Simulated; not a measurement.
**VPbS3: one candidate of a structure search**

The task: take a trial cell of VPbS3 to zero force and stress.

Computed with an electronic-structure code (DFT PBE, scalar-relativistic, plane waves, PAW, unless a step's input says otherwise).

### 1 Starting point

The structure is cubic, space group Pm-3m (No. 221). The conventional cell has a = 4.924 Å, b = 4.924 Å, c = 4.924 Å, α = 90.00°, β = 90.00°, γ = 90.00°. V (site symmetry m-3m) is surrounded by 12 S at 3.48 Å. Pb (site symmetry m-3m) is surrounded by 6 S at 2.46 Å. Around S (site symmetry 4/mmm) lie 2 Pb at 2.46 Å and 4 V at 3.48 Å.

As a file:

```
V Pb S
1.0
     4.92357    0.00000    0.00000
     0.00000    4.92357    0.00000
     0.00000    0.00000    4.92357
V Pb S
1 1 3
Cartesian
  0.0000 0.0000 0.0000
  2.4618 2.4618 2.4618
  2.4618 2.4618 0.0000
  0.0000 2.4618 2.4618
  2.4618 0.0000 2.4618
```

Recipe of the guess: species swapped into a database cell of Ce3InC (Pm-3m, No. 221), with S on the Ce sites, V on the In sites and Pb on the C sites. Lengths come from tabulated atomic sizes and are only a guess.

### 2 The guess as it stands, on a coarse mesh

Input file input.yaml:

```yaml
crystal:
  lattice:
    - [4.92357117, 0.0, 0.0]
    - [0.0, 4.92357117, 0.0]
    - [0.0, 0.0, 4.92357117]
  atoms:
    - { symbol: V, position: [0.0, 0.0, 0.0], spin: 2.0 }
    - { symbol: Pb, position: [0.5, 0.5, 0.5] }
    - { symbol: S, position: [0.5, 0.5, 0.0] }
    - { symbol: S, position: [0.0, 0.5, 0.5] }
    - { symbol: S, position: [0.5, 0.0, 0.5] }
basis:
  ecutwfc: 420
kpoints:
  mp_grid: { grid: [4, 4, 4] }
hamiltonian:
  xc: pbe
scf:
  occupations: { method: gaussian, width: 0.1 }
  lower_state_search: "off"
output:
  forces: true
  stress: true
  eigenvalues: true
  populations: true
magnetization:
  spin_polarized: true
```

The run is started by

```console
$ dft run input.yaml --threads 1 --pin off --max-ram 2560MiB --backend cpu --events-out ev --progress --plain --runs-dir out
```

Output, cut to the lines that bear on the results:

```text
Warning: RAYON_NUM_THREADS=1 ignored (pool sized by the plan → 1); use --threads N
[...]
Pseudopotentials: kind: paw
Pseudopotential: V, paw, valence charge 13, recommended cutoff 420 eV (normal), V.paw
Pseudopotential: Pb, paw, valence charge 14, recommended cutoff 420 eV (normal), Pb.paw
Pseudopotential: S, paw, valence charge 6, recommended cutoff 420 eV (normal), S.paw
Functional definition: PBE
[...]
Crystal: 5 atoms, lattice volume = 119.355 Å³
Basis set: ecut = 420 eV, 2325 PW (Γ), exchange–correlation on 72×72×72 points (8 copies of the dense FFT grid, shifted against one another)
Bands: 29, of which v1, the nominal top of the filled ones, is band 23 counted from 1 (22 counted from 0)
Symmetry: 48 space group operations
[...]
  atom   1  V     -0.00000000     0.00000000     0.00000000
  atom   2  Pb     0.00000000    -0.00000000     0.00000000
  atom   3  S      0.00000000    -0.00000000    -0.00000000
  atom   4  S      0.00000000     0.00000000     0.00000000
  atom   5  S      0.00000000    -0.00000000     0.00000000
[...]
--- Stress (GPa, compression-positive) ---
        7.523025       0.000000       0.000000
        0.000000       7.523025       0.000000
        0.000000       0.000000       7.523025
  P = ⅓ Tr σ = 7.5230 GPa (75.230 kbar)
--- Band table (eV; the first three rows and the last of 20) ---
[...]
--- Löwdin populations: 5 sites ---
  site symbol       q [e]    m [muB]
     0      V     12.0262     3.3611
     1     Pb     13.3116     0.0108
     2      S      6.4458    -0.3314
     3      S      6.4458    -0.3314
     4      S      6.4458    -0.3314
  spilling = 0.007215 (of n_electrons = 45.000000)
```

Run time: 5.7 s. Hardware: 1 thread of Intel Xeon 6975P-C (Granite Rapids), shared host; peak memory 0.47 GiB.

By site:

| atom | moment in the atom's sphere (μB) | Löwdin electrons |
| --- | --- | --- |
| V1 | 3.12 | 12.03 |
| Pb2 | 0.00 | 13.31 |
| S3 | -0.23 | 6.45 |
| S4 | -0.23 | 6.45 |
| S5 | -0.23 | 6.45 |

The Löwdin counts miss 0.32 of the 45 electrons, which the atomic orbitals do not span, so they are no charges.

Read-out: pressure 7.5 GPa, largest force 0.00 eV/Å, gap on this mesh none (metal). A cheap, loose relaxation comes first.

### 3 Rough relaxation on the coarse mesh

input.yaml, as its differences from that of step 2:

```diff
@@ -27 +27,6 @@
   spin_polarized: true
+relax:
+  adjacent_minimum: "off"
+  f_tol: 0.04
+  max_steps: 70
+  cell: { stress_tol: 0.4 }
```

The run is started by

```console
$ dft run input.yaml --threads 1 --pin off --max-ram 2560MiB --backend cpu --events-out ev --progress --plain --runs-dir out
```

Output:

```text
Warning: RAYON_NUM_THREADS=1 ignored (pool sized by the plan → 1); use --threads N
Engine: dft, x86_64-unknown-linux-gnu
[... 5 set-up lines as earlier in the session ...]
  parameter kappa = 0.804
  parameter beta = 0.06672455060314922
  exchange = pbe_x(kappa = kappa, mu = beta*pi^2/3)
  correlation = pbe_c(beta = beta)
Crystal: 5 atoms, lattice volume = 119.355 Å³
Basis set: ecut = 420 eV, 2325 PW (Γ), exchange–correlation on 72×72×72 points (8 copies of the dense FFT grid, shifted against one another)
Bands: 29, of which v1, the nominal top of the filled ones, is band 23 counted from 1 (22 counted from 0)
[... 1 set-up line as earlier in the session ...]
Space group: Pm-3m (ITA 221), of the structure as read, at distance tolerance 4.9e-5 Å
Magnetic group: BNS 221.92 (UNI 1594), of the structure as read, at distance tolerance 4.9e-5 Å
k-points: 10 of 64
Non-local potential: V, projectors of the file, l = 0: 3, l = 1: 2, l = 2: 3, l = 3: 1
Non-local potential: Pb, projectors of the file, l = 0: 2, l = 1: 2, l = 2: 2, l = 3: 2
Non-local potential: S, projectors of the file, l = 0: 2, l = 1: 2, l = 2: 2
PAW form: soft (Blöchl's): semilocal exchange-correlation on the pseudo side does not see the compensation charge
PAW one-centre angular grid: V, 590 points (default); XC on 64 Gauss nodes
PAW one-centre angular grid: Pb, 590 points (default); XC on 64 Gauss nodes
PAW one-centre angular grid: S, 110 points (default); XC on 64 Gauss nodes
Initial density: superposition of atomic densities (chi_scale 0.1, normalization cell, long waves kept (reshape's long-wave potential 0.02 eV rms))
Starting moments: Σ|m| = 2 μB on 1 of 5 sites
Initial wavefunctions: pseudopotential atomic-orbital guess
Functional: x = pbe(κ = 0.804, μ = 0.2195149727645171), c = pbe(β = 0.06672455060314922)
SCF iter   1: F=—  HF=-17523.013361 eV  |F-HF|=—  |Δ(HF+E_count)|=         —  Δρ=1.29e-1 (↑1.29e-1 ↓1.98e-2)  dr2=3.87e1  dr2_m=3.95e0  M=3.853 μB ∫|m|=4.633 μB  β_m=1.00  ethr=3.10e-3  ⟨swp⟩=6.8  Hψ=2591  notcnv=0
preconditioner: auto → Kerker (q_TF=auto, 2.319 Å⁻¹)  [metal: Δε(μ)=0.031 eV  Ē_g=8.647 eV  σ=0.100 eV  W_gap=0.17  n_scr=26 (ndim 8)  ℏωp=20.7 eV  f_vac=0.000  D(μ)=5.77/eV (n_scr^D=56)]
spin=Collinear: Kerker preconditioning applied to the charge; magnetization (m = ρ↑ − ρ↓) channel mixes plain (no charge-response kernel on spin).
SCF iter   2: F=—  HF=-17521.694498 eV  |F-HF|=—  |Δ(HF+E_count)|=    1.32e0  Δρ=8.88e-2 (↑8.88e-2 ↓2.20e-2)  dr2=1.34e1  dr2_m=2.63e0  M=2.156 μB ∫|m|=2.522 μB  β_m=0.30  ethr=3.10e-3  ⟨swp⟩=3.8  Hψ=1477  notcnv=0  defer=16
SCF iter   3: F=—  HF=-17520.539320 eV  |F-HF|=—  |Δ(HF+E_count)|=    1.16e0  Δρ=3.19e-2 (↑3.19e-2 ↓1.53e-2)  dr2=2.44e0  dr2_m=3.47e-1  M=2.414 μB ∫|m|=3.359 μB  β_m=0.30  ethr=3.10e-3  ⟨swp⟩=3.1  Hψ=1277  notcnv=0  defer=12
SCF iter   4: F=—  HF=-17522.690235 eV  |F-HF|=—  |Δ(HF+E_count)|=    2.15e0  Δρ=1.03e-1 (↑1.03e-1 ↓2.52e-2)  dr2=3.23e1  dr2_m=1.80e0  M=3.766 μB ∫|m|=5.355 μB  β_m=1.00  ethr=3.10e-3  ⟨swp⟩=3.3  Hψ=1323  notcnv=0  defer=13
SCF iter   5: F=—  HF=-17520.250689 eV  |F-HF|=—  |Δ(HF+E_count)|=    2.44e0  Δρ=2.41e-2 (↑2.20e-2 ↓2.41e-2)  dr2=9.84e-2  dr2_m=5.67e-1  M=2.585 μB ∫|m|=4.287 μB  β_m=0.30  ethr=3.10e-3  ⟨swp⟩=3.2  Hψ=1394  notcnv=0  defer=18
SCF iter   6: F=—  HF=-17520.384826 eV  |F-HF|=—  |Δ(HF+E_count)|=   1.34e-1  Δρ=2.82e-2 (↑2.82e-2 ↓1.71e-2)  dr2=2.53e-1  dr2_m=5.57e-1  M=2.333 μB ∫|m|=4.036 μB  β_m=0.30  ethr=2.19e-4  ⟨swp⟩=2.0  Hψ=791  notcnv=0  defer=14
Mixer restart at iter 6: flushing history
spin-set hold released at iteration 6 (site moments contracting): the magnetisation degrees of freedom join the quasi-Newton model from the next iteration; the mixer history was flushed
SCF iter   7: F=—  HF=-17520.459592 eV  |F-HF|=—  |Δ(HF+E_count)|=   7.48e-2  Δρ=1.23e-2 (↑3.62e-3 ↓1.23e-2)  dr2=3.28e-1  dr2_m=4.97e-2  M=2.627 μB ∫|m|=4.423 μB  β_m=0.30  ethr=2.19e-4  ⟨swp⟩=2.1  Hψ=921  notcnv=0  defer=14
SCF iter   8: F=—  HF=-17520.487715 eV  |F-HF|=—  |Δ(HF+E_count)|=   2.81e-2  Δρ=2.22e-2 (↑2.22e-2 ↓9.20e-3)  dr2=3.70e-1  dr2_m=2.65e-1  M=2.286 μB ∫|m|=4.002 μB  β_m=0.14  ethr=2.19e-4  ⟨swp⟩=2.0  Hψ=796  notcnv=0  defer=14
SCF iter   9: F=—  HF=-17520.493831 eV  |F-HF|=—  |Δ(HF+E_count)|=   6.12e-3  Δρ=6.41e-3 (↑6.41e-3 ↓6.26e-3)  dr2=3.83e-3  dr2_m=4.29e-2  M=2.456 μB ∫|m|=4.234 μB  β_m=0.61  ethr=2.19e-4  ⟨swp⟩=2.0  Hψ=679  notcnv=0  defer=14
SCF iter  10: F=—  HF=-17520.514323 eV  |F-HF|=—  |Δ(HF+E_count)|=   2.05e-2  Δρ=1.90e-3 (↑1.90e-3 ↓3.24e-4)  dr2=6.63e-3  dr2_m=9.64e-4  M=2.436 μB ∫|m|=4.285 μB  β_m=0.69  ethr=8.50e-6  ⟨swp⟩=2.1  Hψ=1083  notcnv=0  defer=14
SCF iter  11: F=—  HF=-17520.514720 eV  |F-HF|=—  |Δ(HF+E_count)|=   3.97e-4  Δρ=6.32e-4 (↑6.32e-4 ↓1.80e-4)  dr2=1.67e-4  dr2_m=1.13e-4  M=2.406 μB ∫|m|=4.264 μB  β_m=0.85  ethr=8.50e-6  ⟨swp⟩=1.1  Hψ=616  notcnv=0  defer=14
SCF iter  12: F=—  HF=-17520.515036 eV  |F-HF|=—  |Δ(HF+E_count)|=   3.17e-4  Δρ=4.77e-4 (↑4.77e-4 ↓7.45e-5)  dr2=5.13e-4  dr2_m=6.65e-5  M=2.394 μB ∫|m|=4.258 μB  β_m=0.85  ethr=3.71e-7  ⟨swp⟩=2.1  Hψ=992  notcnv=0  defer=14
SCF iter  13: F=—  HF=-17520.515037 eV  |F-HF|=—  |Δ(HF+E_count)|=   6.42e-7  Δρ=1.34e-4 (↑1.34e-4 ↓2.49e-5)  dr2=4.01e-5  dr2_m=5.71e-6  M=2.401 μB ∫|m|=4.258 μB  β_m=0.92  ethr=3.71e-7  ⟨swp⟩=1.6  Hψ=641  notcnv=0  defer=14
SCF iter  14: F=—  HF=-17520.515066 eV  |F-HF|=—  |Δ(HF+E_count)|=   2.97e-5  Δρ=1.77e-5 (↑1.77e-5 ↓7.75e-6)  dr2=7.19e-7  dr2_m=8.61e-8  M=2.405 μB ∫|m|=4.258 μB  β_m=0.96  ethr=8.92e-8  ⟨swp⟩=1.4  Hψ=601  notcnv=0  defer=14
iter 15 did not close the SCF: its close was put off until two iterations running show no level that it waits for move by more than its bar (scf_convergence_deferred on its scf_iter line)
SCF iter  15: F=-17520.515067 eV  HF=-17520.515067 eV  |F-HF|=3.84e-8  |Δ(HF+E_count)|=   1.03e-7  Δρ=4.26e-6 (↑4.26e-6 ↓1.41e-6)  dr2=6.26e-8  dr2_m=4.51e-9  M=2.405 μB ∫|m|=4.258 μB  β_m=0.98  ethr=2.22e-10  ⟨swp⟩=8.2  Hψ=3019  notcnv=0
iter 16 did not close the SCF: its close was put off until two iterations running show no level that it waits for move by more than its bar (scf_convergence_deferred on its scf_iter line)
SCF iter  16: F=-17520.515067 eV  HF=-17520.515067 eV  |F-HF|=2.58e-8  |Δ(HF+E_count)|=   5.45e-9  Δρ=3.28e-6 (↑3.28e-6 ↓5.04e-7)  dr2=2.83e-8  dr2_m=2.49e-9  M=2.405 μB ∫|m|=4.258 μB  β_m=0.94  ethr=1.39e-10  ⟨swp⟩=2.2  Hψ=1956  notcnv=0
SCF iter  17: F=-17520.515067 eV  HF=-17520.515067 eV  |F-HF|=3.83e-8  |Δ(HF+E_count)|=   1.35e-9  Δρ=4.33e-6 (↑4.33e-6 ↓4.70e-7)  dr2=4.18e-8  dr2_m=4.86e-9  M=2.405 μB ∫|m|=4.258 μB  ethr=6.28e-11  ⟨swp⟩=2.0  Hψ=1582  notcnv=0
SCF 1 converged in 17 iterations: F = -17520.515067 eV  dr2 = 4.18e-8
relax step   1: F+E_penalty+E_count = -17520.51506654 eV  Δ(F+E_penalty+E_count) = +0.000e0 eV  max|allowed force component| = 1.320e-29 eV/Å  Δτ_max = 0.0000 Å  P = +7.523 GPa  Ω = 119.355 Å³  (17 SCF iters, dr2 threshold 1.00e-7 eV, accepted)
[... 19 lines left out ...]
relax step   2: F+E_penalty+E_count = -17520.85476157 eV  Δ(F+E_penalty+E_count) = -3.397e-1 eV  max|allowed force component| = 8.141e-29 eV/Å  Δτ_max = 0.0000 Å  P = +0.623 GPa  Ω = 134.116 Å³  energy of the carried Pulay correction = -1.521e-3 eV  (10 SCF iters, dr2 threshold 5.00e-7 eV, accepted)
[... 13 lines left out ...]
relax step   3: F+E_penalty+E_count = -17520.85814842 eV  Δ(F+E_penalty+E_count) = -3.387e-3 eV  max|allowed force component| = 1.212e-29 eV/Å  Δτ_max = 0.0000 Å  P = +0.131 GPa  Ω = 135.629 Å³  energy of the carried Pulay correction = -1.667e-3 eV  (8 SCF iters, dr2 threshold 5.00e-7 eV, accepted)
[... 13 lines left out ...]
relax step   4: F+E_penalty+E_count = -17520.86036996 eV  Δ(F+E_penalty+E_count) = -2.222e-3 eV  max|allowed force component| = 3.381e-29 eV/Å  Δτ_max = 0.0000 Å  P = +0.150 GPa  Ω = 135.629 Å³  stress off target by 1.50e-1 GPa  SCF on the basis re-selected at this cell (its energy is not comparable with the rows above)  (8 SCF iters)
basis re-selected at this cell: Δ(F+E_penalty+E_count) = -2.222e-3 eV, ΔP = +0.019 GPa vs the last step (what re-selecting the basis moved, of the pressure what is left beyond the Pulay correction that the steps carried, after the strain that the cell walked since its last selection, with what the two solves' SCF thresholds leave and, on support functions, any second-order correction that the steps lacked; it is no measure of the basis error at this ecutwfc). This SCF's stress stands 1.50e-1 GPa from its target on what of the cell is left free (relax.cell.stress_tol is 4.00e-1 GPa) and its largest allowed force component is 3.38e-29 eV/Å (relax.f_tol is 4.00e-2 eV/Å): within both
SCF converged after 8 iterations
Magnetization: 2.1844 μB (23.5922 up, 21.4078 down)
Absolute magnetization: 4.6591 μB (∫|ρ↑−ρ↓|, with the PAW one-centre terms)
Spin contamination: 0.9064 ħ² per cell (⟨S²⟩ above its minimum at these occupations)
Per-site moments (μB) at R_I (Å): [(3.2342951443401007, 1.4986248565200389), (-0.012889469064099263, 1.0596877985000361), (-0.3072731694069015, 1.0596877985000361), (-0.3072731694069005, 1.0596877985000361), (-0.3072731694069004, 1.0596877985000361)]
Free energy (F): -17520.860370 eV
Harris-Foulkes:  -17520.860370 eV  (|F-HF|=4.73e-10)
Internal energy: -17520.825029 eV  (E = F + TS)
E sigma→0 (E₀):  -17520.842699 eV
Entropy (-TS):   -0.035341 eV (-7.068 meV/atom)
Fermi energy:    5.204042 eV
--- Per-component energies (eV) ---
  E_band       = -397.297344
  E_kinetic    = 936.523514
  E_local      = -3336.983222  (includes V_loc(G=0)·N_el)
  E_nonlocal   = 402.613295
  E_hartree    = 1355.912421
  E_xc         = -633.458648
  E_vxc        = -548.132999  (∫ρ·V_xc dr)
  E_paw        = -13329.645327  (= ΣΔE_a)
  E_vpaw       = -563.143796  (= ΣTr[D̂ρ^β])
  E_aug_tail   = 0.000336  (compensation charges beyond the density's cutoff)
  E_ewald      = -2915.787397
  E_smearing   = -0.035341  (= −TS)
  E_closure    = -0.000000  (closes the sum)
  Σ components = -17520.860370   (vs F -17520.860370, Δ=0.00e0)
--- Forces (eV/Å), atoms counted from 1 ---
  atom   1  V      0.00000000    -0.00000000    -0.00000000
  atom   2  Pb    -0.00000000    -0.00000000    -0.00000000
  atom   3  S      0.00000000     0.00000000     0.00000000
  atom   4  S     -0.00000000    -0.00000000    -0.00000000
  atom   5  S      0.00000000    -0.00000000    -0.00000000
  max |Σ_I F_I| component: 4.13e-29 eV/Å
--- Stress (GPa, compression-positive) ---
        0.149750      -0.000000      -0.000000
       -0.000000       0.149750       0.000000
       -0.000000       0.000000       0.149750
  P = ⅓ Tr σ = 0.1498 GPa (1.498 kbar)
--- Band table (eV; the first three rows and the last of 20) ---
  k-point 0 ↑: bands = ["-59.9897", "-33.8653", "-33.8653", "-33.8653", "-11.3609", "-11.3609", "-10.9623", "-10.9623", "-10.9623", "-8.0625", "-5.1968", "-5.1968", "0.7847", "0.7847", "0.7847", "0.8298", "4.5330", "4.5330", "4.5330", "4.5770", "4.5770", "4.5770", "4.6375", "4.6375", "4.9480", "4.9480", "4.9480", "5.6596", "11.8349"]
[... 3 lines left out ...]
--- Relaxed structure (3 steps of the walk, 3 accepted, 1 SCFs on fresh bases) ---
  F+E_penalty+E_count = -17520.86036996 eV   max|allowed force component| = 3.381e-29 eV/Å   (the final SCF, on the basis selected at the relaxed cell)
  cell:  # Å, volume = 135.6288 Å³
    - [5.137880235151691, -2.5679065925163148e-34, 1.2839532962581572e-34]
    - [-2.5679065925163148e-34, 5.137880235151691, 1.2839532962581572e-34]
    - [1.2839532962581572e-34, 1.2839532962581572e-34, 5.137880235151691]
  atoms:
    - { symbol: V, position: [5.867478740156344e-36, 6.122143616043875e-36, -2.4447828086988988e-37] }
    - { symbol: Pb, position: [0.5, 0.5, 0.5] }
    - { symbol: S, position: [0.5, 0.5, 1.3853769247633492e-36] }
    - { symbol: S, position: [1.9721247987754297e-35, 0.5, 0.5] }
    - { symbol: S, position: [0.5, 3.830159733185124e-36, 0.5] }
--- Löwdin populations: 5 sites ---
  site symbol       q [e]    m [muB]
     0      V     12.0150     3.4559
     1     Pb     13.3678    -0.0070
     2      S      6.4489    -0.4291
     3      S      6.4489    -0.4291
     4      S      6.4489    -0.4291
  spilling = 0.006011 (of n_electrons = 45.000000)
```

Run time: 15 s. Hardware: 1 thread of Intel Xeon 6975P-C (Granite Rapids), shared host; peak memory 0.51 GiB.

Step by step:

```
step  E - E(step 1) (eV/cell)  largest force component (eV/Å)  pressure (GPa)  volume (Å³)
   1                   0.0000                          0.0000            7.52       119.35
   2                  -0.3397                          0.0000            0.62       134.12
   3                  -0.3431                          0.0000            0.13       135.63
   4                  -0.3453                          0.0000            0.15       135.63
```

Step 1 is the start. Step 4 repeats the geometry before it on a plane-wave basis chosen anew for that cell, so its energy need not be comparable with the rows above.

|  | before | after | change |
| --- | --- | --- | --- |
| a (Å) | 4.924 | 5.138 | +4.4 % |
| b (Å) | 4.924 | 5.138 | +4.4 % |
| c (Å) | 4.924 | 5.138 | +4.4 % |
| volume (Å³/atom) | 23.87 | 27.13 | +13.6 % |
| shortest distance (Å) | 2.462 | 2.569 | +4.4 % |
| space group (0.01 Å) | Pm-3m | Pm-3m | same |

Forces and stress were held to the start's 48 operations: a distortion of lower symmetry was not tested.

Per atom:

| atom | moment in the atom's sphere (μB) | Löwdin electrons |
| --- | --- | --- |
| V1 | 3.23 | 12.01 |
| Pb2 | -0.01 | 13.37 |
| S3 | -0.31 | 6.45 |
| S4 | -0.31 | 6.45 |
| S5 | -0.31 | 6.45 |

The Löwdin counts miss 0.27 of the 45 electrons, which the atomic orbitals do not span, so they are no charges.

(Continued in part 2 of 3.)
